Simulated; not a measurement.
# Si63BC64 defect cell: relaxing the atoms and single point

Aim: for Si63BC64 defect cell, 3 runs in a chain (relaxing the atoms and single point).

Method: DFT PBE, scalar-relativistic, plane waves, PAW, and further levels as typed in the inputs.

2 further runs of the same task are left out: 2 for a known fault of the program.

## 1. The system as given

Symmetry: P3m1, No. 156, trigonal system. The conventional cell has a = 12.316 Å, b = 12.316 Å, c = 10.082 Å, α = 90.00°, β = 90.00°, γ = 120.00°. Si (site symmetry m) is surrounded by 4 C at 1.89 Å. Si (site symmetry 1) is surrounded by 4 C at 1.89 Å. Around Si (site symmetry 3m) lie 4 C at 1.89 Å. C (site symmetry m) has 3 Si at 1.89 Å and 1 B at 1.89 Å as nearest neighbours. C (site symmetry 1) is surrounded by 4 Si at 1.89 Å. Around C (site symmetry m) lie 4 Si at 1.89 Å. Only part of the 40 independent sites is listed.

The input asks for a charge of -1 e on the cell.

Structure file:

```cif
data_structure
_symmetry_space_group_name_H-M 'P3m1'
_symmetry_Int_Tables_number 156
_cell_length_a 12.3160
_cell_length_b 12.3160
_cell_length_c 10.0820
_cell_angle_alpha 90.000
_cell_angle_beta 90.000
_cell_angle_gamma 120.000
_cell_volume 1324.39
loop_
_atom_site_label
_atom_site_type_symbol
_atom_site_symmetry_multiplicity
_atom_site_Wyckoff_symbol
_atom_site_fract_x
_atom_site_fract_y
_atom_site_fract_z
_atom_site_occupancy
Si1 Si 3 d 0.91667 0.83333 0.00000 1
Si2 Si 6 e 0.91667 0.33333 0.00000 1
Si3 Si 3 d 0.16667 0.83333 0.00000 1
Si4 Si 3 d 0.16667 0.58333 0.00000 1
Si5 Si 1 c 0.66667 0.33333 0.00000 1
C1 C 3 d 0.91667 0.83333 0.18750 1
C2 C 6 e 0.91667 0.33333 0.18750 1
C3 C 3 d 0.16667 0.83333 0.18750 1
C4 C 3 d 0.16667 0.58333 0.18750 1
C5 C 1 c 0.66667 0.33333 0.18750 1
B1 B 1 a 0.00000 0.00000 0.25000 1
Si6 Si 6 e 0.00000 0.25000 0.25000 1
Si7 Si 3 d 0.00000 0.50000 0.25000 1
Si8 Si 3 d 0.25000 0.50000 0.25000 1
Si9 Si 3 d 0.50000 0.25000 0.25000 1
C6 C 1 a 0.00000 0.00000 0.43750 1
C7 C 6 e 0.00000 0.25000 0.43750 1
C8 C 3 d 0.00000 0.50000 0.43750 1
C9 C 3 d 0.25000 0.50000 0.43750 1
C10 C 3 d 0.50000 0.25000 0.43750 1
Si10 Si 3 d 0.08333 0.91667 0.50000 1
Si11 Si 6 e 0.08333 0.41667 0.50000 1
Si12 Si 3 d 0.33333 0.16667 0.50000 1
Si13 Si 1 b 0.33333 0.66667 0.50000 1
Si14 Si 3 d 0.58333 0.16667 0.50000 1
C11 C 3 d 0.08333 0.91667 0.68750 1
C12 C 6 e 0.08333 0.41667 0.68750 1
C13 C 3 d 0.33333 0.16667 0.68750 1
C14 C 1 b 0.33333 0.66667 0.68750 1
C15 C 3 d 0.58333 0.16667 0.68750 1
Si15 Si 1 a 0.00000 0.00000 0.75000 1
Si16 Si 6 e 0.00000 0.25000 0.75000 1
Si17 Si 3 d 0.00000 0.50000 0.75000 1
Si18 Si 3 d 0.25000 0.50000 0.75000 1
Si19 Si 3 d 0.50000 0.25000 0.75000 1
C16 C 1 a 0.00000 0.00000 0.93750 1
C17 C 6 e 0.00000 0.25000 0.93750 1
C18 C 3 d 0.00000 0.50000 0.93750 1
C19 C 3 d 0.25000 0.50000 0.93750 1
C20 C 3 d 0.50000 0.25000 0.93750 1
```

## 2. Relaxing the atoms: Si63BC64 defect cell, no spin, charge -1

File input.yaml:

```yaml
crystal:
  lattice:
    - [12.316, 0.0, 0.0]
    - [-6.158, 10.6659688732, 0.0]
    - [0.0, 0.0, 10.082]
  atoms:
    - { symbol: Si, position: [0.0, 0.0, 0.0] }
    - { symbol: Si, position: [0.0, 0.25, 0.0] }
    - { symbol: Si, position: [0.0, 0.5, 0.0] }
    - { symbol: Si, position: [0.0, 0.75, 0.0] }
    - { symbol: Si, position: [0.25, 0.0, 0.0] }
    - { symbol: Si, position: [0.25, 0.25, 0.0] }
    - { symbol: Si, position: [0.25, 0.5, 0.0] }
    - { symbol: Si, position: [0.25, 0.75, 0.0] }
    - { symbol: Si, position: [0.5, 0.0, 0.0] }
    - { symbol: Si, position: [0.5, 0.25, 0.0] }
    - { symbol: Si, position: [0.5, 0.5, 0.0] }
    - { symbol: Si, position: [0.5, 0.75, 0.0] }
    - { symbol: Si, position: [0.75, 0.0, 0.0] }
    - { symbol: Si, position: [0.75, 0.25, 0.0] }
    - { symbol: Si, position: [0.75, 0.5, 0.0] }
    - { symbol: Si, position: [0.75, 0.75, 0.0] }
    - { symbol: C, position: [0.0, 0.0, 0.1875] }
    - { symbol: C, position: [0.0, 0.25, 0.1875] }
    - { symbol: C, position: [0.0, 0.5, 0.1875] }
    - { symbol: C, position: [0.0, 0.75, 0.1875] }
    - { symbol: C, position: [0.25, 0.0, 0.1875] }
    - { symbol: C, position: [0.25, 0.25, 0.1875] }
    - { symbol: C, position: [0.25, 0.5, 0.1875] }
    - { symbol: C, position: [0.25, 0.75, 0.1875] }
    - { symbol: C, position: [0.5, 0.0, 0.1875] }
    - { symbol: C, position: [0.5, 0.25, 0.1875] }
    - { symbol: C, position: [0.5, 0.5, 0.1875] }
    - { symbol: C, position: [0.5, 0.75, 0.1875] }
    - { symbol: C, position: [0.75, 0.0, 0.1875] }
    - { symbol: C, position: [0.75, 0.25, 0.1875] }
    - { symbol: C, position: [0.75, 0.5, 0.1875] }
    - { symbol: C, position: [0.75, 0.75, 0.1875] }
    - { symbol: B, position: [0.0833333332, 0.1666666668, 0.25] }
    - { symbol: Si, position: [0.0833333332, 0.4166666667, 0.25] }
    - { symbol: Si, position: [0.0833333332, 0.6666666668, 0.25] }
    - { symbol: Si, position: [0.0833333332, 0.9166666668, 0.25] }
    - { symbol: Si, position: [0.3333333333, 0.1666666668, 0.25] }
    - { symbol: Si, position: [0.3333333333, 0.4166666667, 0.25] }
    - { symbol: Si, position: [0.3333333333, 0.6666666668, 0.25] }
    - { symbol: Si, position: [0.3333333333, 0.9166666668, 0.25] }
    - { symbol: Si, position: [0.5833333332, 0.1666666668, 0.25] }
    - { symbol: Si, position: [0.5833333332, 0.4166666667, 0.25] }
    - { symbol: Si, position: [0.5833333332, 0.6666666668, 0.25] }
    - { symbol: Si, position: [0.5833333332, 0.9166666668, 0.25] }
    - { symbol: Si, position: [0.8333333332, 0.1666666668, 0.25] }
    - { symbol: Si, position: [0.8333333332, 0.4166666667, 0.25] }
    - { symbol: Si, position: [0.8333333332, 0.6666666668, 0.25] }
    - { symbol: Si, position: [0.8333333332, 0.9166666668, 0.25] }
    - { symbol: C, position: [0.0833333332, 0.1666666668, 0.4375] }
    - { symbol: C, position: [0.0833333332, 0.4166666667, 0.4375] }
    - { symbol: C, position: [0.0833333332, 0.6666666668, 0.4375] }
    - { symbol: C, position: [0.0833333332, 0.9166666668, 0.4375] }
    - { symbol: C, position: [0.3333333333, 0.1666666668, 0.4375] }
    - { symbol: C, position: [0.3333333333, 0.4166666667, 0.4375] }
    - { symbol: C, position: [0.3333333333, 0.6666666668, 0.4375] }
    - { symbol: C, position: [0.3333333333, 0.9166666668, 0.4375] }
    - { symbol: C, position: [0.5833333332, 0.1666666668, 0.4375] }
    - { symbol: C, position: [0.5833333332, 0.4166666667, 0.4375] }
    - { symbol: C, position: [0.5833333332, 0.6666666668, 0.4375] }
    - { symbol: C, position: [0.5833333332, 0.9166666668, 0.4375] }
    - { symbol: C, position: [0.8333333332, 0.1666666668, 0.4375] }
    - { symbol: C, position: [0.8333333332, 0.4166666667, 0.4375] }
    - { symbol: C, position: [0.8333333332, 0.6666666668, 0.4375] }
    - { symbol: C, position: [0.8333333332, 0.9166666668, 0.4375] }
    - { symbol: Si, position: [0.1666666668, 0.0833333332, 0.5] }
    - { symbol: Si, position: [0.1666666668, 0.3333333333, 0.5] }
    - { symbol: Si, position: [0.1666666668, 0.5833333332, 0.5] }
    - { symbol: Si, position: [0.1666666668, 0.8333333332, 0.5] }
    - { symbol: Si, position: [0.4166666667, 0.0833333332, 0.5] }
    - { symbol: Si, position: [0.4166666667, 0.3333333333, 0.5] }
    - { symbol: Si, position: [0.4166666667, 0.5833333332, 0.5] }
    - { symbol: Si, position: [0.4166666667, 0.8333333332, 0.5] }
    - { symbol: Si, position: [0.6666666668, 0.0833333332, 0.5] }
    - { symbol: Si, position: [0.6666666668, 0.3333333333, 0.5] }
    - { symbol: Si, position: [0.6666666668, 0.5833333332, 0.5] }
    - { symbol: Si, position: [0.6666666668, 0.8333333332, 0.5] }
    - { symbol: Si, position: [0.9166666668, 0.0833333332, 0.5] }
    - { symbol: Si, position: [0.9166666668, 0.3333333333, 0.5] }
    - { symbol: Si, position: [0.9166666668, 0.5833333332, 0.5] }
    - { symbol: Si, position: [0.9166666668, 0.8333333332, 0.5] }
    - { symbol: C, position: [0.1666666668, 0.0833333332, 0.6875] }
    - { symbol: C, position: [0.1666666668, 0.3333333333, 0.6875] }
    - { symbol: C, position: [0.1666666668, 0.5833333332, 0.6875] }
    - { symbol: C, position: [0.1666666668, 0.8333333332, 0.6875] }
    - { symbol: C, position: [0.4166666667, 0.0833333332, 0.6875] }
    - { symbol: C, position: [0.4166666667, 0.3333333333, 0.6875] }
    - { symbol: C, position: [0.4166666667, 0.5833333332, 0.6875] }
    - { symbol: C, position: [0.4166666667, 0.8333333332, 0.6875] }
    - { symbol: C, position: [0.6666666668, 0.0833333332, 0.6875] }
    - { symbol: C, position: [0.6666666668, 0.3333333333, 0.6875] }
    - { symbol: C, position: [0.6666666668, 0.5833333332, 0.6875] }
    - { symbol: C, position: [0.6666666668, 0.8333333332, 0.6875] }
    - { symbol: C, position: [0.9166666668, 0.0833333332, 0.6875] }
    - { symbol: C, position: [0.9166666668, 0.3333333333, 0.6875] }
    - { symbol: C, position: [0.9166666668, 0.5833333332, 0.6875] }
    - { symbol: C, position: [0.9166666668, 0.8333333332, 0.6875] }
    - { symbol: Si, position: [0.0833333332, 0.1666666668, 0.75] }
    - { symbol: Si, position: [0.0833333332, 0.4166666667, 0.75] }
    - { symbol: Si, position: [0.0833333332, 0.6666666668, 0.75] }
    - { symbol: Si, position: [0.0833333332, 0.9166666668, 0.75] }
    - { symbol: Si, position: [0.3333333333, 0.1666666668, 0.75] }
    - { symbol: Si, position: [0.3333333333, 0.4166666667, 0.75] }
    - { symbol: Si, position: [0.3333333333, 0.6666666668, 0.75] }
    - { symbol: Si, position: [0.3333333333, 0.9166666668, 0.75] }
    - { symbol: Si, position: [0.5833333332, 0.1666666668, 0.75] }
    - { symbol: Si, position: [0.5833333332, 0.4166666667, 0.75] }
    - { symbol: Si, position: [0.5833333332, 0.6666666668, 0.75] }
    - { symbol: Si, position: [0.5833333332, 0.9166666668, 0.75] }
    - { symbol: Si, position: [0.8333333332, 0.1666666668, 0.75] }
    - { symbol: Si, position: [0.8333333332, 0.4166666667, 0.75] }
    - { symbol: Si, position: [0.8333333332, 0.6666666668, 0.75] }
    - { symbol: Si, position: [0.8333333332, 0.9166666668, 0.75] }
    - { symbol: C, position: [0.0833333332, 0.1666666668, 0.9375] }
    - { symbol: C, position: [0.0833333332, 0.4166666667, 0.9375] }
    - { symbol: C, position: [0.0833333332, 0.6666666668, 0.9375] }
    - { symbol: C, position: [0.0833333332, 0.9166666668, 0.9375] }
    - { symbol: C, position: [0.3333333333, 0.1666666668, 0.9375] }
    - { symbol: C, position: [0.3333333333, 0.4166666667, 0.9375] }
    - { symbol: C, position: [0.3333333333, 0.6666666668, 0.9375] }
    - { symbol: C, position: [0.3333333333, 0.9166666668, 0.9375] }
    - { symbol: C, position: [0.5833333332, 0.1666666668, 0.9375] }
    - { symbol: C, position: [0.5833333332, 0.4166666667, 0.9375] }
    - { symbol: C, position: [0.5833333332, 0.6666666668, 0.9375] }
    - { symbol: C, position: [0.5833333332, 0.9166666668, 0.9375] }
    - { symbol: C, position: [0.8333333332, 0.1666666668, 0.9375] }
    - { symbol: C, position: [0.8333333332, 0.4166666667, 0.9375] }
    - { symbol: C, position: [0.8333333332, 0.6666666668, 0.9375] }
    - { symbol: C, position: [0.8333333332, 0.9166666668, 0.9375] }
total_charge: -1
scf:
  occupations: { method: fixed }
output:
  forces: true
  stress: false
  eigenvalues: true
  efg: {}
  charged_corrections: { epsilon: 10.0 }
hamiltonian:
  xc: pbe
  pseudopotentials: { kind: paw, paw: { folder: soft_1 } }
kpoints:
  mp_grid: { grid: [1, 1, 1] }
basis:
  ecutwfc: 450
relax:
  f_tol: 0.02
  max_steps: 40
```

Started as:

```console
$ dft run input.yaml --threads 8 --pin off --max-ram 22528MiB --backend cpu --events-out ev --progress --plain --runs-dir out
```

Standard output (excerpt; [...] marks lines left out):

```text
Warning: RAYON_NUM_THREADS=8 ignored (pool sized by the plan → 8); use --threads N
[...]
Pseudopotentials: kind: paw
Pseudopotential: Si, paw, valence charge 4, recommended cutoff 420 eV (normal), <dir>
Pseudopotential: C, paw, valence charge 4, recommended cutoff 420 eV (normal), <dir>
Pseudopotential: B, paw, valence charge 3, recommended cutoff 420 eV (normal), <dir>
Functional definition: PBE
[...]
Crystal: 128 atoms, lattice volume = 1324.392 Å³
Basis set: ecut = 450 eV, 28679 PW (Γ), exchange–correlation on 180×180×144 points (8 copies of the dense FFT grid, shifted against one another)
Bands: 384, of which v1, the nominal top of the filled ones, is band 256 counted from 1 (255 counted from 0)
Symmetry: 6 space group operations
[...]
    - { symbol: C, position: [0.3332864849003676, 0.6665729698007352, 0.9373331299102287] }
    - { symbol: C, position: [0.3332864849003677, 0.9167135150996326, 0.9373331299102287] }
    - { symbol: C, position: [0.583396289515951, 0.16679257903190195, 0.9374192817154022] }
    - { symbol: C, position: [0.5832622132025492, 0.41663110660127467, 0.9370744241813118] }
    - { symbol: C, position: [0.583396289515951, 0.6666037104840491, 0.9374192817154022] }
    - { symbol: C, position: [0.5834270301992649, 0.9167135150996326, 0.9373331299102287] }
    - { symbol: C, position: [0.834194255630222, 0.16682896001209435, 0.9376799187209565] }
    - { symbol: C, position: [0.8333688933987254, 0.41663110660127467, 0.9370744241813118] }
    - { symbol: C, position: [0.8333688933987253, 0.6667377867974508, 0.9370744241813118] }
    - { symbol: C, position: [0.8341942556302222, 0.9173652956181277, 0.9376799187209565] }
```

It took 16 s on 8 threads of AMD EPYC 9R45 (Zen 5), shared host; peak memory 2 GiB.

Step by step:

```csv
step,E - E(step 1) (eV/cell),largest force component (eV/Å)
1,0.0000,1.5536
2,-0.6590,0.6031
3,-0.7214,0.0856
4,-0.7251,0.0213
5,-0.7253,0.0089
```

Step 1 is the start.

(Part 1 of 3 ends here.)
